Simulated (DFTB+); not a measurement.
**C2H6N (SMILES C[N]C): DFTB2**

Aim: the electronic atomisation energy of C2H6N at DFTB2, from 4 runs. 

Program for the calculation: DFTB+ 25.1.

7 further runs of the same task are left out: 7 set aside as unsound or not needed.

### Step 1. The molecule

C2H6N: 9 atoms, total charge 0, spin state doublet. As SMILES, `C[N]C`. The shape was relaxed beforehand at DFTB2.

Bond lengths: C1–N2 1.417 Å, N2–C3 1.417 Å, C1–H4 1.114 Å, C1–H5 1.105 Å, C1–H6 1.114 Å, C3–H7 1.114 Å, C3–H8 1.105 Å, C3–H9 1.114 Å. Some angles: C1–N2–C3 114.1°, N2–C1–H4 111.7°, N2–C1–H5 111.5°, N2–C1–H6 111.6°, N2–C3–H7 111.6°, N2–C3–H8 111.5°, N2–C3–H9 111.7°, H4–C1–H5 108.0°, H4–C1–H6 105.8°, H5–C1–H6 108.0°.

### Step 2. Vibrational wavenumbers at DFTB2

Input file start.gen:

```
9 C
C N H
   1  1     -0.237466      0.861082     -0.787690
   2  2      0.435189     -0.373450     -0.613101
   3  1      0.309388     -0.922438      0.686824
   4  3     -1.329064      0.766823     -0.585432
   5  3     -0.112488      1.247894     -1.815198
   6  3      0.136100      1.636319     -0.079981
   7  3     -0.756463     -1.112143      0.950412
   8  3      0.858196     -1.877228      0.777389
   9  3      0.695447     -0.227108      1.467042
```

Input file dftb_in.hsd:

```
Geometry = GenFormat {
  <<< "start.gen"
}

Driver = SecondDerivatives {
  Delta = 0.001
}

Hamiltonian = DFTB {
  SCC = Yes
  SlaterKosterFiles = Type2FileNames {
    Prefix = "slakos/"
    Separator = ""
    Suffix = ".spl"
    LowerCaseTypeName = Yes
  }
  MaxAngularMomentum {
    C = "p"
    N = "p"
    H = "s"
  }
  SCCTolerance = 1e-09
  Filling = Fermi {
    Temperature [K] = 300
  }
  SpinPolarisation = Colinear {
    UnpairedElectrons = 1
  }
  SpinConstants {
    ShellResolvedSpin = No
    C = -0.023
    N = -0.026
    H = -0.072
  }
}

Options {
  WriteResultsTag = Yes
}

InputVersion = 25.1
```

The run is started by

```sh
dftb+ > output.log && modes > modes.log
```

Log:

```text
|  DFTB+ development version (commit: a23bfb2)

Reading input file 'dftb_in.hsd'
Parser version: 14

--------------------------------------------------------------------------------
Reading SK-files:
./slakos/cc.spl
./slakos/cn.spl
./slakos/ch.spl
./slakos/nn.spl
./slakos/nh.spl
./slakos/hh.spl
Done.

Processed input in HSD format written to 'dftb_pin.hsd'

Starting initialization...
--------------------------------------------------------------------------------
OpenMP threads:              1
Chosen random seed:          402091401
Current stacksize:           unlimited
Mode:                        2nd derivatives calculation
Mode:                        Calculated for atoms:
           1           2           3           4           5           6           7           8           9
Self consistent charges:     Yes
SCC-tolerance:                 0.100000E-08
Max. scc iterations:                    100
Shell resolved Hubbard:      No
Spin polarisation:           Yes
Nr. of up electrons:            10.000000
Nr. of down electrons:           9.000000
Periodic boundaries:         No
Electronic solver:           Relatively robust
Mixer:                       Broyden mixer
Mixing parameter:                  0.200000
Nr. of chrg. vec. in memory:            100
Max. SCC-cycles:                        100
Electronic temperature:              0.950045E-03 H      0.258520E-01 eV
Initial charges:             Set automatically (system chrg:   0.000E+00)
Included shells:             C:  s, p
                             N:  s, p
                             H:  s
Spin coupling constants:     C   1(s)-1(s):  -0.230000E-01
                             C   1(s)-2(p):  -0.230000E-01
                             C   2(p)-1(s):  -0.230000E-01
                             C   2(p)-2(p):  -0.230000E-01
                             N   1(s)-1(s):  -0.260000E-01
                             N   1(s)-2(p):  -0.260000E-01
                             N   2(p)-1(s):  -0.260000E-01
                             N   2(p)-2(p):  -0.260000E-01
                             H   1(s)-1(s):  -0.720000E-01
Extra options:
                             Mulliken analysis
Force type                   original

--------------------------------------------------------------------------------

***  Geometry step: 0

 iSCC Total electronic   Diff electronic      SCC error
    1   -0.81357941E+01    0.00000000E+00    0.71676769E+00
    2   -0.81403237E+01   -0.81357941E+01    0.29639146E+00
    3   -0.81488119E+01   -0.45296482E-02    0.19972785E+00
[... 11 lines of this table left out ...]
   15   -0.81544978E+01   -0.71054274E-13    0.44188631E-09

Total Energy:                       -7.9822748009 H         -217.2087 eV
Extrapolated to 0K:                 -7.9822748009 H         -217.2087 eV
Total Mermin free energy:           -7.9822748009 H         -217.2087 eV
Force related energy:               -7.9822748009 H         -217.2087 eV

--------------------------------------------------------------------------------

***  Geometry step: 1

 iSCC Total electronic   Diff electronic      SCC error
    1   -0.81545695E+01    0.00000000E+00    0.39479073E-03
    2   -0.81545695E+01   -0.71676609E-04    0.30300011E-03
    3   -0.81545695E+01   -0.40978154E-08    0.84078373E-04
[... 7 lines of this table left out ...]
   11   -0.81545695E+01   -0.17763568E-14    0.56269078E-09

Total Energy:                       -7.9822747966 H         -217.2087 eV
Extrapolated to 0K:                 -7.9822747966 H         -217.2087 eV
Total Mermin free energy:           -7.9822747966 H         -217.2087 eV
Force related energy:               -7.9822747966 H         -217.2087 eV

--------------------------------------------------------------------------------

***  Geometry step: 2

 iSCC Total electronic   Diff electronic      SCC error
    1   -0.81545972E+01    0.00000000E+00    0.20145964E-03
    2   -0.81545972E+01   -0.27743676E-04    0.15510338E-03
    3   -0.81545972E+01   -0.19198776E-08    0.38613162E-04
[... 6 lines of this table left out ...]
   10   -0.81545972E+01    0.00000000E+00    0.86056939E-09

Total Energy:                       -7.9822747712 H         -217.2087 eV
Extrapolated to 0K:                 -7.9822747712 H         -217.2087 eV
Total Mermin free energy:           -7.9822747712 H         -217.2087 eV
Force related energy:               -7.9822747712 H         -217.2087 eV

--------------------------------------------------------------------------------

***  Geometry step: 3

 iSCC Total electronic   Diff electronic      SCC error
    1   -0.81544701E+01    0.00000000E+00    0.35177298E-03
    2   -0.81544702E+01    0.12709525E-03    0.27452366E-03
    3   -0.81544702E+01   -0.70021837E-08    0.14348579E-03
[... 8 lines of this table left out ...]
   12   -0.81544702E+01    0.35527137E-14    0.30389635E-09

Total Energy:                       -7.9822747781 H         -217.2087 eV
Extrapolated to 0K:                 -7.9822747781 H         -217.2087 eV
Total Mermin free energy:           -7.9822747781 H         -217.2087 eV
Force related energy:               -7.9822747781 H         -217.2087 eV

--------------------------------------------------------------------------------

***  Geometry step: 4

 iSCC Total electronic   Diff electronic      SCC error
    1   -0.81545281E+01    0.00000000E+00    0.27456567E-03
    2   -0.81545281E+01   -0.57929489E-04    0.21043849E-03
    3   -0.81545281E+01   -0.22384832E-08    0.66960695E-04
[... 7 lines of this table left out ...]
   11   -0.81545281E+01    0.17763568E-14    0.27532199E-09

Total Energy:                       -7.9822747483 H         -217.2087 eV
[... 15 lines left out ...]
Total Energy:                       -7.9822747506 H         -217.2087 eV
[... 15 lines left out ...]
Total Energy:                       -7.9822749562 H         -217.2088 eV
[... 15 lines left out ...]
Total Energy:                       -7.9822749466 H         -217.2088 eV
[... 15 lines left out ...]
Total Energy:                       -7.9822748232 H         -217.2087 eV
[... 15 lines left out ...]
Total Energy:                       -7.9822748276 H         -217.2087 eV
[... 15 lines left out ...]
Total Energy:                       -7.9822748145 H         -217.2087 eV
[... 15 lines left out ...]
Total Energy:                       -7.9822748247 H         -217.2087 eV
[... 15 lines left out ...]
Total Energy:                       -7.9822747911 H         -217.2087 eV
[... 15 lines left out ...]
Total Energy:                       -7.9822747887 H         -217.2087 eV
[... 15 lines left out ...]
Total Energy:                       -7.9822747499 H         -217.2087 eV
[... 15 lines left out ...]
Total Energy:                       -7.9822747503 H         -217.2087 eV
[... 15 lines left out ...]
Total Energy:                       -7.9822747792 H         -217.2087 eV
[... 15 lines left out ...]
Total Energy:                       -7.9822747865 H         -217.2087 eV
[... 15 lines left out ...]
Total Energy:                       -7.9822748983 H         -217.2088 eV
[... 15 lines left out ...]
Total Energy:                       -7.9822748899 H         -217.2088 eV
[... 15 lines left out ...]
Total Energy:                       -7.9822750002 H         -217.2088 eV
[... 15 lines left out ...]
Total Energy:                       -7.9822750093 H         -217.2088 eV
[... 15 lines left out ...]
Total Energy:                       -7.9822750153 H         -217.2088 eV
[... 15 lines left out ...]
Total Energy:                       -7.9822749952 H         -217.2088 eV
[... 15 lines left out ...]
Total Energy:                       -7.9822750008 H         -217.2088 eV
[... 15 lines left out ...]
Total Energy:                       -7.9822750071 H         -217.2088 eV
[... 15 lines left out ...]
Total Energy:                       -7.9822749900 H         -217.2088 eV
[... 15 lines left out ...]
Total Energy:                       -7.9822749845 H         -217.2088 eV
[... 15 lines left out ...]
Total Energy:                       -7.9822748953 H         -217.2088 eV
[... 15 lines left out ...]
Total Energy:                       -7.9822748936 H         -217.2088 eV
[... 15 lines left out ...]
Total Energy:                       -7.9822749938 H         -217.2088 eV
[... 15 lines left out ...]
Total Energy:                       -7.9822749953 H         -217.2088 eV
[... 15 lines left out ...]
Total Energy:                       -7.9822749425 H         -217.2088 eV
[... 15 lines left out ...]
Total Energy:                       -7.9822749563 H         -217.2088 eV
[... 15 lines left out ...]
Total Energy:                       -7.9822749647 H         -217.2088 eV
[... 15 lines left out ...]
Total Energy:                       -7.9822749555 H         -217.2088 eV
[... 15 lines left out ...]
Total Energy:                       -7.9822748992 H         -217.2088 eV
[... 15 lines left out ...]
Total Energy:                       -7.9822748988 H         -217.2088 eV
[... 15 lines left out ...]
Total Energy:                       -7.9822750135 H         -217.2088 eV
[... 8 lines left out ...]
 iSCC Total electronic   Diff electronic      SCC error
[... 6 lines left out ...]
Total Energy:                       -7.9822749963 H         -217.2088 eV
[... 8 lines left out ...]
 iSCC Total electronic   Diff electronic      SCC error
[... 6 lines left out ...]
Total Energy:                       -7.9822749953 H         -217.2088 eV
[... 8 lines left out ...]
 iSCC Total electronic   Diff electronic      SCC error
[... 6 lines left out ...]
Total Energy:                       -7.9822750053 H         -217.2088 eV
[... 8 lines left out ...]
 iSCC Total electronic   Diff electronic      SCC error
[... 6 lines left out ...]
Total Energy:                       -7.9822749730 H         -217.2088 eV
[... 8 lines left out ...]
 iSCC Total electronic   Diff electronic      SCC error
[... 6 lines left out ...]
Total Energy:                       -7.9822749770 H         -217.2088 eV
[... 8 lines left out ...]
 iSCC Total electronic   Diff electronic      SCC error
[... 6 lines left out ...]
Total Energy:                       -7.9822749101 H         -217.2088 eV
Extrapolated to 0K:                 -7.9822749101 H         -217.2088 eV
Total Mermin free energy:           -7.9822749101 H         -217.2088 eV
Force related energy:               -7.9822749101 H         -217.2088 eV

--------------------------------------------------------------------------------

***  Geometry step: 45

 iSCC Total electronic   Diff electronic      SCC error
    1   -0.81546087E+01    0.00000000E+00    0.14376802E-03
    2   -0.81546087E+01   -0.15002905E-03    0.10379352E-03
    3   -0.81546087E+01   -0.12261676E-08    0.12462179E-04
[... 6 lines of this table left out ...]
   10   -0.81546087E+01    0.00000000E+00    0.35389797E-09

Total Energy:                       -7.9822749103 H         -217.2088 eV
Extrapolated to 0K:                 -7.9822749103 H         -217.2088 eV
Total Mermin free energy:           -7.9822749103 H         -217.2088 eV
Force related energy:               -7.9822749103 H         -217.2088 eV

--------------------------------------------------------------------------------

***  Geometry step: 46

 iSCC Total electronic   Diff electronic      SCC error
    1   -0.81545408E+01    0.00000000E+00    0.57630123E-04
    2   -0.81545408E+01    0.67962211E-04    0.44468250E-04
    3   -0.81545408E+01   -0.21852387E-09    0.62508411E-05
[... 6 lines of this table left out ...]
   10   -0.81545408E+01    0.17763568E-14    0.20741997E-09

Total Energy:                       -7.9822750046 H         -217.2088 eV
Extrapolated to 0K:                 -7.9822750046 H         -217.2088 eV
Total Mermin free energy:           -7.9822750046 H         -217.2088 eV
Force related energy:               -7.9822750046 H         -217.2088 eV

--------------------------------------------------------------------------------

***  Geometry step: 47

 iSCC Total electronic   Diff electronic      SCC error
    1   -0.81545265E+01    0.00000000E+00    0.30546480E-04
    2   -0.81545265E+01    0.14223824E-04    0.22174845E-04
    3   -0.81545265E+01   -0.24392577E-09    0.10399209E-04
[... 6 lines of this table left out ...]
   10   -0.81545265E+01   -0.17763568E-14    0.10663564E-09

Total Energy:                       -7.9822749962 H         -217.2088 eV
Extrapolated to 0K:                 -7.9822749962 H         -217.2088 eV
Total Mermin free energy:           -7.9822749962 H         -217.2088 eV
Force related energy:               -7.9822749962 H         -217.2088 eV

--------------------------------------------------------------------------------

***  Geometry step: 48

 iSCC Total electronic   Diff electronic      SCC error
    1   -0.81545617E+01    0.00000000E+00    0.50010288E-04
    2   -0.81545617E+01   -0.35123862E-04    0.37650755E-04
    3   -0.81545617E+01   -0.19700330E-09    0.79272824E-05
[... 6 lines of this table left out ...]
   10   -0.81545617E+01   -0.35527137E-14    0.15584523E-09

Total Energy:                       -7.9822749882 H         -217.2088 eV
Extrapolated to 0K:                 -7.9822749882 H         -217.2088 eV
Total Mermin free energy:           -7.9822749882 H         -217.2088 eV
Force related energy:               -7.9822749882 H         -217.2088 eV

--------------------------------------------------------------------------------

***  Geometry step: 49

 iSCC Total electronic   Diff electronic      SCC error
    1   -0.81545057E+01    0.00000000E+00    0.74153086E-04
    2   -0.81545057E+01    0.55989196E-04    0.56540937E-04
    3   -0.81545057E+01   -0.21678481E-09    0.13896199E-04
[... 6 lines of this table left out ...]
   10   -0.81545057E+01    0.17763568E-14    0.19683577E-09

Total Energy:                       -7.9822750017 H         -217.2088 eV
Extrapolated to 0K:                 -7.9822750017 H         -217.2088 eV
Total Mermin free energy:           -7.9822750017 H         -217.2088 eV
Force related energy:               -7.9822750017 H         -217.2088 eV

--------------------------------------------------------------------------------

***  Geometry step: 50

 iSCC Total electronic   Diff electronic      SCC error
    1   -0.81545841E+01    0.00000000E+00    0.10473759E-03
    2   -0.81545841E+01   -0.78448565E-04    0.79233578E-04
    3   -0.81545841E+01   -0.34614267E-09    0.18072204E-04
[... 6 lines of this table left out ...]
   10   -0.81545841E+01    0.00000000E+00    0.26551472E-09

Total Energy:                       -7.9822749660 H         -217.2088 eV
Extrapolated to 0K:                 -7.9822749660 H         -217.2088 eV
Total Mermin free energy:           -7.9822749660 H         -217.2088 eV
Force related energy:               -7.9822749660 H         -217.2088 eV

--------------------------------------------------------------------------------

***  Geometry step: 51

 iSCC Total electronic   Diff electronic      SCC error
    1   -0.81544832E+01    0.00000000E+00    0.13538691E-03
    2   -0.81544832E+01    0.10087930E-03    0.10195445E-03
    3   -0.81544832E+01   -0.67553074E-09    0.21983544E-04
[... 6 lines of this table left out ...]
   10   -0.81544832E+01    0.00000000E+00    0.55774696E-09

Total Energy:                       -7.9822749537 H         -217.2088 eV
Extrapolated to 0K:                 -7.9822749537 H         -217.2088 eV
Total Mermin free energy:           -7.9822749537 H         -217.2088 eV
Force related energy:               -7.9822749537 H         -217.2088 eV

--------------------------------------------------------------------------------

***  Geometry step: 52

 iSCC Total electronic   Diff electronic      SCC error
    1   -0.81545903E+01    0.00000000E+00    0.15712845E-03
    2   -0.81545903E+01   -0.10703038E-03    0.11768143E-03
    3   -0.81545903E+01   -0.10504451E-08    0.24604424E-04
[... 6 lines of this table left out ...]
   10   -0.81545903E+01    0.00000000E+00    0.61199612E-09

Total Energy:                       -7.9822749444 H         -217.2088 eV
Extrapolated to 0K:                 -7.9822749444 H         -217.2088 eV
Total Mermin free energy:           -7.9822749444 H         -217.2088 eV
Force related energy:               -7.9822749444 H         -217.2088 eV

--------------------------------------------------------------------------------

***  Geometry step: 53

 iSCC Total electronic   Diff electronic      SCC error
    1   -0.81544771E+01    0.00000000E+00    0.17897072E-03
    2   -0.81544771E+01    0.11317354E-03    0.13344197E-03
    3   -0.81544771E+01   -0.18291644E-08    0.34207100E-04
[... 6 lines of this table left out ...]
   10   -0.81544771E+01   -0.17763568E-14    0.57023913E-09

Total Energy:                       -7.9822749539 H         -217.2088 eV
Extrapolated to 0K:                 -7.9822749539 H         -217.2088 eV
Total Mermin free energy:           -7.9822749539 H         -217.2088 eV
Force related energy:               -7.9822749539 H         -217.2088 eV

Second derivatives completed
Hessian matrix written to hessian.out
Born charges matrix written to born.out

--------------------------------------------------------------------------------
--------------------------------------------------------------------------------
SCC                                    +       0.22 ( 94.0%)       0.27 ( 95.7%)
Post-SCC processing                    +       0.01 (  4.3%)       0.01 (  2.9%)
--------------------------------------------------------------------------------
Missing                                +       0.00 (  1.7%)       0.00 (  1.4%)
Total                                  =       0.24 (100.0%)       0.28 (100.0%)
--------------------------------------------------------------------------------
```

It wrote modes.log:

```text
|  DFTB+ (MODES 0.03)

Interpreting input file 'modes_in.hsd'
--------------------------------------------------------------------------------
--------------------------------------------------------------------------------

Starting main program

 Vibrational modes
      freq.
Mode  cm-1
    1  -47.24
    2   -0.00
    3   -0.00
    4   -0.00
    5    0.00
    6    0.00
    7    0.00
    8   47.38
    9  442.04
   10 1003.54
   11 1045.42
   12 1068.47
   13 1100.54
   14 1267.67
   15 1346.58
   16 1377.53
   17 1383.41
   18 1435.31
   19 1438.37
   20 1461.17
   21 1474.24
   22 2751.76
   23 2761.38
   24 2843.54
   25 2847.39
   26 2957.37
   27 2960.39
```

It took 0.32 s on 1 thread of Intel Xeon 6975P-C (Granite Rapids), shared host.

### Step 3. The C atom: a single-point energy at DFTB2

Input file geo.xyz:

```xyz
1

C      0.000000     0.000000     0.000000
```

Input file dftb_in.hsd:

```
Geometry = xyzFormat {
  <<< "geo.xyz"
}
Hamiltonian = DFTB {
  SCC = Yes
  SlaterKosterFiles = Type2FileNames {
    Prefix = "slakos/"
    Separator = ""
    Suffix = ".spl"
    LowerCaseTypeName = Yes
  }
  MaxAngularMomentum {
    C = "p"
  }
  Charge = 0
  SCCTolerance = 1e-08
  MaxSCCIterations = 300
  Filling = Fermi {
    Temperature [Kelvin] = 300
  }
  SpinPolarisation = Colinear {
    UnpairedElectrons = 2
  }
  SpinConstants {
    ShellResolvedSpin = No
    C = -0.023
  }
}
Options {
  WriteResultsTag = Yes
}
ParserOptions {
  ParserVersion = 14
}
```


[end of part 1 of 2]
